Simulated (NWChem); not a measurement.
Isomers of CH₃F₃Si, each optimised at PBE0/def2-SVP with NWChem, gas phase unless a solvent is named. Flexible species stand in one conformer each, which need not be the lowest.  Relative energies count from the lowest isomer at each level and are electronic, without zero-point energy, on those geometries.

A: FC(F)(F)[SiH3]
B: C[Si](F)(F)F
C: F[SiH2]C(F)F
D: FC[SiH](F)F

| quantity | A | B | C | D |
|---|---|---|---|---|
| relative energy, PBE/def2-SVP (kcal/mol) | 125.7 | 0.0 | ___ | 61.4 |
| relative energy, PBE0/def2-SVP (kcal/mol) | 130.4 | 0.0 | ___ | 63.3 |
| dipole (D), PBE0/def2-SVP | 1.94 | 2.60 | ___ | 2.88 |

**Question.** Complete the blanks.

**Answer.** 
- relative energy, PBE/def2-SVP (kcal/mol), C: 102.8
- relative energy, PBE0/def2-SVP (kcal/mol), C: 106.4
- dipole (D), PBE0/def2-SVP, C: 2.70
